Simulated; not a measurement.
# Ta2Co: one candidate structure, part 3 of 3

Aim: relax Ta2Co from this start, fluorite type (Fm-3m, No. 225), and see where it ends.

DFT r2SCAN, scalar-relativistic, plane waves, PAW. The steps go on from the part before.

## Step 4: Full relaxation

The input, input.yaml:

```yaml
crystal:
  lattice:
    - [0.0, 2.9590102487, 2.9590102487]
    - [2.9590102487, 0.0, 2.9590102487]
    - [2.9590102487, 2.9590102487, 0.0]
  atoms:
    - { symbol: Ta, position: [0.25, 0.25, 0.25] }
    - { symbol: Ta, position: [0.75, 0.75, 0.75] }
    - { symbol: Co, position: [0.0, 0.0, 0.0], spin: 1.06 }
basis:
  ecutwfc: 500
kpoints:
  mp_grid: { grid: [14, 14, 14] }
hamiltonian:
  xc: r2scan
scf:
  occupations: { method: gaussian, width: 0.1 }
output:
  forces: true
  stress: true
  eigenvalues: true
  populations: true
magnetization:
  spin_polarized: true
relax:
  adjacent_minimum: "off"
  f_tol: 0.01
  max_steps: 80
  cell: { stress_tol: 0.05 }
```

The run is started by

```console
$ dft run input.yaml --threads 1 --pin off --max-ram 2560MiB --backend cpu --events-out ev --progress --plain --runs-dir out
```

The log of the run:

```text
Warning: RAYON_NUM_THREADS=1 ignored (pool sized by the plan → 1); use --threads N
Engine: dft, x86_64-unknown-linux-gnu
Pseudopotentials: kind: paw
Pseudopotential: Ta, paw, valence charge 13, recommended cutoff 500 eV (meta_gga), Ta.paw
Pseudopotential: Co, paw, valence charge 17, recommended cutoff 500 eV (meta_gga), Co.paw
Functional definition: r2SCAN
  parameter k0 = 0.174
  parameter k1 = 0.065
  parameter a1 = 4.9479
  exchange = r2scan_x(k0 = k0, k1 = k1, a1 = a1)
  correlation = r2scan_c
Crystal: 3 atoms, lattice volume = 51.817 Å³
Basis set: ecut = 500 eV, 1363 PW (Γ), exchange–correlation on 128×128×128 points (64 copies of the dense FFT grid, shifted against one another)
Bands: 27, of which v1, the nominal top of the filled ones, is band 22 counted from 1 (21 counted from 0)
Symmetry: 48 space group operations
Space group: Fm-3m (ITA 225), of the structure as read, at distance tolerance 3.7e-5 Å
Magnetic group: BNS 225.116 (UNI 1618), of the structure as read, at distance tolerance 3.7e-5 Å
k-points: 104 of 2744
Non-local potential: Ta, projectors of the file, l = 0: 3, l = 1: 2, l = 2: 2, l = 3: 1
Non-local potential: Co, projectors of the file, l = 0: 3, l = 1: 2, l = 2: 3, l = 3: 1
PAW form: soft (Blöchl's): semilocal exchange-correlation on the pseudo side does not see the compensation charge
PAW frozen core: Ta, regenerated for the run's functional (the file was generated under x = pbe(κ = 0.804, μ = 0.2195149727645171), c = pbe(β = 0.06672455060314922))
PAW frozen core: Co, regenerated for the run's functional (the file was generated under x = pbe(κ = 0.804, μ = 0.2195149727645171), c = pbe(β = 0.06672455060314922))
PAW one-centre angular grid: Ta, 590 points (default); XC on 160 Gauss nodes
PAW one-centre angular grid: Co, 590 points (default); XC on 160 Gauss nodes
Initial density: superposition of atomic densities (chi_scale 0.1, normalization cell)
Starting moments: Σ|m| = 1.06 μB on 1 of 3 sites
Initial wavefunctions: pseudopotential atomic-orbital guess
Functional: x = r2scan, c = r2scan; τ floored in thin density (d = 2e-4 eV/Å³)
SCF iter   1: F=—  HF=-25017.885110 eV  |F-HF|=—  |Δ(HF+E_count)|=         —  Δρ=3.44e-2 (↑2.68e-2 ↓3.44e-2)  dr2=1.96e0  dr2_τ=1.85e-2  dr2_m=2.81e-2  M=0.921 μB ∫|m|=1.037 μB  β_m=1.00  ethr=3.10e-3  ⟨swp⟩=5.8  Hψ=21413  notcnv=0
Mixer restart at iter 1: flushing history
preconditioner: auto → Kerker (q_TF=auto, 2.645 Å⁻¹)  [metal: Δε(μ)=0.013 eV  Ē_g=4.936 eV  σ=0.100 eV  W_gap=0.07  n_scr=14 (ndim 8)  ℏωp=22.5 eV  f_vac=0.000  D(μ)=2.87/eV (n_scr^D=26)]
spin=Collinear: Kerker preconditioning applied to the charge; magnetization (m = ρ↑ − ρ↓) channel mixes plain (no charge-response kernel on spin).
SCF iter   2: F=—  HF=-25018.122785 eV  |F-HF|=—  |Δ(HF+E_count)|=   2.38e-1  Δρ=2.44e-2 (↑2.31e-2 ↓2.44e-2)  dr2=1.75e0  dr2_τ=6.96e-3  dr2_m=5.48e-3  M=0.952 μB ∫|m|=1.126 μB  β_m=1.00  ethr=3.10e-3  ⟨swp⟩=2.0  Hψ=8210  notcnv=0  defer=144  κ⁻¹=1.0e0(r=1)
SCF iter   3: F=—  HF=-25018.580593 eV  |F-HF|=—  |Δ(HF+E_count)|=   4.58e-1  Δρ=2.06e-2 (↑1.94e-2 ↓2.06e-2)  dr2=1.35e0  dr2_τ=4.32e-3  dr2_m=1.36e-3  M=0.976 μB ∫|m|=1.169 μB  β_m=1.00  ethr=3.10e-3  ⟨swp⟩=2.0  Hψ=6494  notcnv=0  defer=144  κ⁻¹=6.7e-2(r=2)
SCF iter   4: F=—  HF=-25019.018747 eV  |F-HF|=—  |Δ(HF+E_count)|=   4.38e-1  Δρ=9.72e-3 (↑9.72e-3 ↓8.98e-3)  dr2=8.17e-2  dr2_τ=3.32e-3  dr2_m=2.20e-3  M=1.124 μB ∫|m|=1.392 μB  β_m=1.00  ethr=3.10e-3  ⟨swp⟩=3.0  Hψ=11115  notcnv=0  defer=135  κ⁻¹=2.2e-3(r=3)
SCF iter   5: F=—  HF=-25019.127018 eV  |F-HF|=—  |Δ(HF+E_count)|=         —  Δρ=6.35e-3 (↑5.37e-3 ↓6.35e-3)  dr2=4.37e-2  dr2_τ=1.19e-3  dr2_m=4.95e-4  M=1.127 μB ∫|m|=1.367 μB  β_m=1.00  ethr=1.90e-4  ⟨swp⟩=2.2  Hψ=10103  notcnv=0  defer=131
Mixer restart at iter 5: flushing history
SCF iter   6: F=—  HF=-25019.166834 eV  |F-HF|=—  |Δ(HF+E_count)|=   3.98e-2  Δρ=5.58e-3 (↑4.76e-3 ↓5.58e-3)  dr2=3.13e-2  dr2_τ=6.76e-4  dr2_m=2.02e-4  M=1.124 μB ∫|m|=1.357 μB  β_m=1.00  ethr=1.02e-4  ⟨swp⟩=2.2  Hψ=7889  notcnv=0  defer=131  κ⁻¹=1.0e0(r=1)
SCF iter   7: F=—  HF=-25019.214753 eV  |F-HF|=—  |Δ(HF+E_count)|=   4.79e-2  Δρ=4.44e-3 (↑3.42e-3 ↓4.44e-3)  dr2=2.18e-2  dr2_τ=4.31e-4  dr2_m=1.91e-4  M=1.119 μB ∫|m|=1.350 μB  β_m=1.00  ethr=7.27e-5  ⟨swp⟩=2.0  Hψ=8215  notcnv=0  defer=131  κ⁻¹=5.7e-2(r=2)
SCF iter   8: F=—  HF=-25019.257775 eV  |F-HF|=—  |Δ(HF+E_count)|=   4.30e-2  Δρ=1.50e-3 (↑1.24e-3 ↓1.50e-3)  dr2=5.52e-3  dr2_τ=1.87e-5  dr2_m=2.40e-5  M=1.110 μB ∫|m|=1.349 μB  β_m=1.00  ethr=5.07e-5  ⟨swp⟩=2.0  Hψ=11087  notcnv=0  defer=131  κ⁻¹=7.4e-3(r=3)
SCF iter   9: F=—  HF=-25019.258433 eV  |F-HF|=—  |Δ(HF+E_count)|=   6.58e-4  Δρ=9.81e-4 (↑8.86e-4 ↓9.81e-4)  dr2=1.21e-3  dr2_τ=1.54e-5  dr2_m=5.40e-6  M=1.108 μB ∫|m|=1.351 μB  β_m=1.00  ethr=1.28e-5  ⟨swp⟩=2.0  Hψ=7639  notcnv=0  defer=131  κ⁻¹=5.8e-3(r=4)
SCF iter  10: F=—  HF=-25019.258999 eV  |F-HF|=—  |Δ(HF+E_count)|=   5.66e-4  Δρ=7.90e-4 (↑7.83e-4 ↓7.90e-4)  dr2=7.35e-4  dr2_τ=1.14e-5  dr2_m=1.11e-6  M=1.107 μB ∫|m|=1.345 μB  β_m=1.00  ethr=2.82e-6  ⟨swp⟩=2.0  Hψ=7776  notcnv=0  defer=130  κ⁻¹=3.2e-3(r=5)
SCF iter  11: F=—  HF=-25019.259618 eV  |F-HF|=—  |Δ(HF+E_count)|=   6.19e-4  Δρ=2.72e-4 (↑2.70e-4 ↓2.72e-4)  dr2=9.69e-5  dr2_τ=1.42e-6  dr2_m=6.00e-6  M=1.107 μB ∫|m|=1.341 μB  β_m=1.00  ethr=1.71e-6  ⟨swp⟩=2.0  Hψ=10149  notcnv=0  defer=129  κ⁻¹=4.6e-4(r=6)
SCF iter  12: F=—  HF=-25019.259801 eV  |F-HF|=—  |Δ(HF+E_count)|=   1.84e-4  Δρ=1.69e-4 (↑1.69e-4 ↓8.71e-5)  dr2=1.52e-5  dr2_τ=2.63e-7  dr2_m=2.85e-6  M=1.108 μB ∫|m|=1.348 μB  β_m=1.00  ethr=2.25e-7  ⟨swp⟩=2.5  Hψ=10699  notcnv=0  defer=129  κ⁻¹=8.8e-5(r=7)
SCF iter  13: F=—  HF=-25019.259859 eV  |F-HF|=—  |Δ(HF+E_count)|=   5.81e-5  Δρ=1.60e-4 (↑1.60e-4 ↓4.64e-5)  dr2=8.88e-6  dr2_τ=1.48e-7  dr2_m=2.51e-6  M=1.108 μB ∫|m|=1.347 μB  β_m=1.00  ethr=3.52e-8  ⟨swp⟩=3.1  Hψ=10696  notcnv=0  defer=129  κ⁻¹=4.9e-5(r=8)
SCF iter  14: F=—  HF=-25019.259869 eV  |F-HF|=—  |Δ(HF+E_count)|=   9.77e-6  Δρ=5.73e-5 (↑5.73e-5 ↓2.89e-5)  dr2=1.08e-6  dr2_τ=2.05e-8  dr2_m=4.45e-7  M=1.108 μB ∫|m|=1.345 μB  β_m=1.00  ethr=2.07e-8  ⟨swp⟩=2.2  Hψ=10155  notcnv=0  defer=129  κ⁻¹=2.1e-5(r=8)
SCF iter  15: F=—  HF=-25019.259871 eV  |F-HF|=—  |Δ(HF+E_count)|=   2.17e-6  Δρ=1.99e-5 (↑1.86e-5 ↓1.99e-5)  dr2=2.05e-7  dr2_τ=8.53e-9  dr2_m=1.69e-8  M=1.108 μB ∫|m|=1.344 μB  β_m=1.00  ethr=2.52e-9  ⟨swp⟩=2.8  Hψ=11062  notcnv=0  defer=129  κ⁻¹=2.0e-6(r=8)
SCF iter  16: F=—  HF=-25019.259873 eV  |F-HF|=—  |Δ(HF+E_count)|=   1.34e-6  Δρ=2.05e-5 (↑1.64e-5 ↓2.05e-5)  dr2=3.74e-7  dr2_τ=3.98e-9  dr2_m=4.91e-9  M=1.108 μB ∫|m|=1.344 μB  β_m=1.00  ethr=4.77e-10  ⟨swp⟩=2.6  Hψ=11131  notcnv=0  defer=129  κ⁻¹=6.9e-7(r=8)
SCF iter  17: F=—  HF=-25019.259873 eV  |F-HF|=—  |Δ(HF+E_count)|=   1.75e-8  Δρ=1.42e-5 (↑1.42e-5 ↓1.18e-5)  dr2=2.50e-7  dr2_τ=1.16e-9  dr2_m=9.01e-10  M=1.108 μB ∫|m|=1.344 μB  β_m=1.00  ethr=4.77e-10  ⟨swp⟩=2.1  Hψ=10188  notcnv=0  defer=129  κ⁻¹=1.6e-5(r=8)
SCF iter  18: F=—  HF=-25019.259873 eV  |F-HF|=—  |Δ(HF+E_count)|=   1.17e-7  Δρ=5.18e-6 (↑4.62e-6 ↓5.18e-6)  dr2=3.43e-8  dr2_τ=3.12e-10  dr2_m=1.57e-10  M=1.108 μB ∫|m|=1.344 μB  β_m=1.00  ethr=4.77e-10  ⟨swp⟩=2.0  Hψ=7391  notcnv=0  defer=129  κ⁻¹=7.0e-6(r=8)
SCF iter  19: F=-25019.259873 eV  HF=-25019.259873 eV  |F-HF|=1.84e-8  |Δ(HF+E_count)|=   5.02e-8  Δρ=4.57e-6 (↑3.77e-6 ↓4.57e-6)  dr2=2.62e-8  dr2_τ=2.07e-10  dr2_m=1.29e-10  M=1.108 μB ∫|m|=1.344 μB  ethr=7.99e-11  ⟨swp⟩=5.7  Hψ=20641  notcnv=0
SCF 1 converged in 19 iterations: F = -25019.259873 eV  dr2 = 2.62e-8
relax step   1: F+E_penalty+E_count = -25019.25987287 eV  Δ(F+E_penalty+E_count) = +0.000e0 eV  max|allowed force component| = 1.234e-17 eV/Å  Δτ_max = 0.0000 Å  P = -0.287 GPa  Ω = 51.817 Å³  (19 SCF iters, dr2 threshold 1.00e-7 eV, accepted)
[... 16 lines left out ...]
relax step   2: F+E_penalty+E_count = -25019.25995341 eV  Δ(F+E_penalty+E_count) = -8.054e-5 eV  max|allowed force component| = 1.547e-17 eV/Å  Δτ_max = 0.0000 Å  P = +0.238 GPa  Ω = 51.672 Å³  energy of the carried Pulay correction = +5.778e-5 eV  (9 SCF iters, dr2 threshold 2.06e-7 eV, accepted)
[... 12 lines left out ...]
relax step   3: F+E_penalty+E_count = -25019.25997593 eV  Δ(F+E_penalty+E_count) = -2.253e-5 eV  max|allowed force component| = 3.373e-18 eV/Å  Δτ_max = 0.0000 Å  P = -0.000 GPa  Ω = 51.737 Å³  energy of the carried Pulay correction = +3.163e-5 eV  (8 SCF iters, dr2 threshold 1.41e-7 eV, accepted)
[... 15 lines left out ...]
relax step   4: F+E_penalty+E_count = -25019.25994989 eV  Δ(F+E_penalty+E_count) = +2.605e-5 eV  max|allowed force component| = 9.445e-18 eV/Å  Δτ_max = 0.0000 Å  P = -0.001 GPa  Ω = 51.737 Å³  stress off target by 8.84e-4 GPa  SCF on the basis re-selected at this cell (its energy is not comparable with the rows above)  (12 SCF iters)
basis re-selected at this cell: Δ(F+E_penalty+E_count) = +2.605e-5 eV, ΔP = -0.001 GPa vs the last step (what re-selecting the basis moved, of the pressure what is left beyond the Pulay correction that the steps carried, after the strain that the cell walked since its last selection, with what the two solves' SCF thresholds leave and, on support functions, any second-order correction that the steps lacked; it is no measure of the basis error at this ecutwfc). This SCF's stress stands 8.84e-4 GPa from its target on what of the cell is left free (relax.cell.stress_tol is 5.00e-2 GPa) and its largest allowed force component is 9.44e-18 eV/Å (relax.f_tol is 1.00e-2 eV/Å): within both
SCF converged after 12 iterations
Stability not checked: this state was not tested for a lower state beside it, because the mixer in use, unlike msr1, does not test its closes by its own steps (another_mixer; see scf.mixing.algorithm and scf.lower_state_search)
Magnetization: 1.1072 μB (22.0536 up, 20.9464 down)
Absolute magnetization: 1.3462 μB (∫|ρ↑−ρ↓|, with the PAW one-centre terms)
Spin contamination: 0.1046 ħ² per cell (⟨S²⟩ above its minimum at these occupations)
Per-site moments (μB) at R_I (Å): [(0.059568574540010084, 1.0565236072601683), (0.05956857454000995, 1.0565236072601683), (0.994037574760599, 1.0565236072601683)]
Free energy (F): -25019.259950 eV
Harris-Foulkes:  -25019.259950 eV  (|F-HF|=1.09e-11)
Internal energy: -25019.250107 eV  (E = F + TS)
E sigma→0 (E₀):  -25019.255028 eV
Entropy (-TS):   -0.009843 eV (-3.281 meV/atom)
Fermi energy:    16.893381 eV
--- Per-component energies (eV) ---
  E_band       = -593.651520
  E_kinetic    = 1190.214277
  E_local      = -5006.259599  (includes V_loc(G=0)·N_el)
  E_nonlocal   = 481.433753
  E_hartree    = 2062.210044
  E_xc         = -566.674116
  E_vxc        = -674.684237  (∫ρ·V_xc dr)
  E_paw        = -18367.995723  (= ΣΔE_a)
  E_vpaw       = -746.231902  (= ΣTr[D̂ρ^β])
  E_aug_tail   = 0.000200  (compensation charges beyond the density's cutoff)
  E_vtau       = 37.456221  (kinetic-family band-sum trace: ∫τ·v_τ [+ j·A + Jᵃ·Aᵃ] dr)
  E_ewald      = -4810.371176
  E_core_change = -1.807767  (= ΣΔE_core)
  E_smearing   = -0.009843  (= −TS)
  E_closure    = 0.000000  (closes the sum)
  Σ components = -25019.259950   (vs F -25019.259950, Δ=0.00e0)
--- Forces (eV/Å), atoms counted from 1 ---
  atom   1  Ta    -0.00000000     0.00000000     0.00000000
  atom   2  Ta     0.00000000     0.00000000    -0.00000000
  atom   3  Co     0.00000000    -0.00000000     0.00000000
  max |Σ_I F_I| component: 7.08e-18 eV/Å
--- Stress (GPa, compression-positive) ---
       -0.000884      -0.000000       0.000000
       -0.000000      -0.000884      -0.000000
        0.000000      -0.000000      -0.000884
  P = ⅓ Tr σ = -0.0009 GPa (-0.009 kbar)
--- Band table (eV; the first three rows and the last of 208) ---
  k-point 0 ↑: bands = ["-82.7071", "-52.8440", "-52.7341", "-44.5204", "-44.5204", "-44.5204", "-18.9167", "-18.9167", "-18.9167", "-18.4212", "-18.4212", "-18.4212", "8.4642", "12.3524", "12.3524", "14.1278", "14.1278", "14.1278", "14.1656", "14.1656", "14.1656", "16.4377", "16.4377", "21.7468", "21.7468", "21.7468", "23.4718"]
[... 3 lines left out ...]
--- Relaxed structure (3 steps of the walk, 3 accepted, 1 SCFs on fresh bases) ---
  F+E_penalty+E_count = -25019.25994989 eV   max|allowed force component| = 9.445e-18 eV/Å   (the final SCF, on the basis selected at the relaxed cell)
  cell:  # Å, volume = 51.7373 Å³
    - [-2.547686016447794e-35, 2.957499098457467, 2.957499098457467]
    - [2.957499098457467, -1.1464587074015075e-34, 2.957499098457467]
    - [2.957499098457467, 2.957499098457467, -2.038148813158236e-34]
  atoms:
    - { symbol: Ta, position: [0.25, 0.25, 0.25] }
    - { symbol: Ta, position: [0.7500000000000001, 0.7500000000000001, 0.7500000000000001] }
    - { symbol: Co, position: [2.9308908623112235e-37, 1.9594594451764795e-35, 4.910831231585747e-35] }
--- Löwdin populations: 3 sites ---
  site symbol       q [e]    m [muB]
     0     Ta     12.9324     0.0904
     1     Ta     12.9324     0.0904
     2     Co     16.7032     0.9663
  spilling = 0.010048 (of n_electrons = 43.000000)
```

Wall time 89 s (1 thread of Intel Xeon 6975P-C (Granite Rapids), shared host); peak memory 0.76 GiB.

Relaxation path:

| step | E - E(step 1) (eV/cell) | largest force component (eV/Å) | pressure (GPa) | volume (Å³) |
| --- | --- | --- | --- | --- |
| 1 | 0.0000 | 0.0000 | -0.29 | 51.82 |
| 2 | -0.0001 | 0.0000 | 0.24 | 51.67 |
| 3 | -0.0001 | 0.0000 | 0.00 | 51.74 |
| 4 | -0.0001 | 0.0000 | 0.00 | 51.74 |

Step 1 is the start. Step 4 repeats the geometry before it on a plane-wave basis chosen anew for that cell, so its energy need not be comparable with the rows above.

Lengths and angles in the start's conventional setting:

|  | before | after | change |
| --- | --- | --- | --- |
| a (Å) | 5.918 | 5.915 | -0.1 % |
| b (Å) | 5.918 | 5.915 | -0.1 % |
| c (Å) | 5.918 | 5.915 | -0.1 % |
| volume (Å³/atom) | 17.27 | 17.25 | -0.2 % |
| shortest distance (Å) | 2.563 | 2.561 | -0.1 % |
| space group (0.01 Å) | Fm-3m | Fm-3m | same |

The run keeps the 48 symmetry operations of the start, so it could not have lowered the symmetry.

By site:

```
atom  moment in the atom's sphere (μB)  Löwdin electrons
 Ta1                              0.06             12.93
 Ta2                              0.06             12.93
 Co3                              0.99             16.70
```

The Löwdin counts miss 0.43 of the 43 electrons, which the atomic orbitals do not span, so they are no charges.

## Step 5: Results

What follows sums up all 3 parts. Changes of volume or cell count from the first structure of part 1.

Formation energies count from the elements, computed with the same settings in runs not shown here.

```
                          quantity                                                                      value
               cell (conventional)  a = 5.915 Å, b = 5.915 Å, c = 5.915 Å, α = 90.00°, β = 90.00°, γ = 90.00°
                       space group                                                            Fm-3m (No. 225)
                            volume                                                              17.25 Å³/atom
                   gap on the mesh                                                               none (metal)
formation energy from the elements                                                             +0.303 eV/atom
                    largest moment                                                                    0.99 μB
```

In words: The space group stayed Fm-3m, and from the first guess the volume went from 15.17 to 17.25 Å³/atom. The formation energy of +0.30 eV/atom is positive, so the elements lie lower than this structure; another structure of the compound can lie lower. The magnetic state reached may not be the lowest one. The runs treat Ta without spin-orbit coupling. The small moment in this metal comes from r2SCAN alone, which enlarges such moments; no other functional was run here.
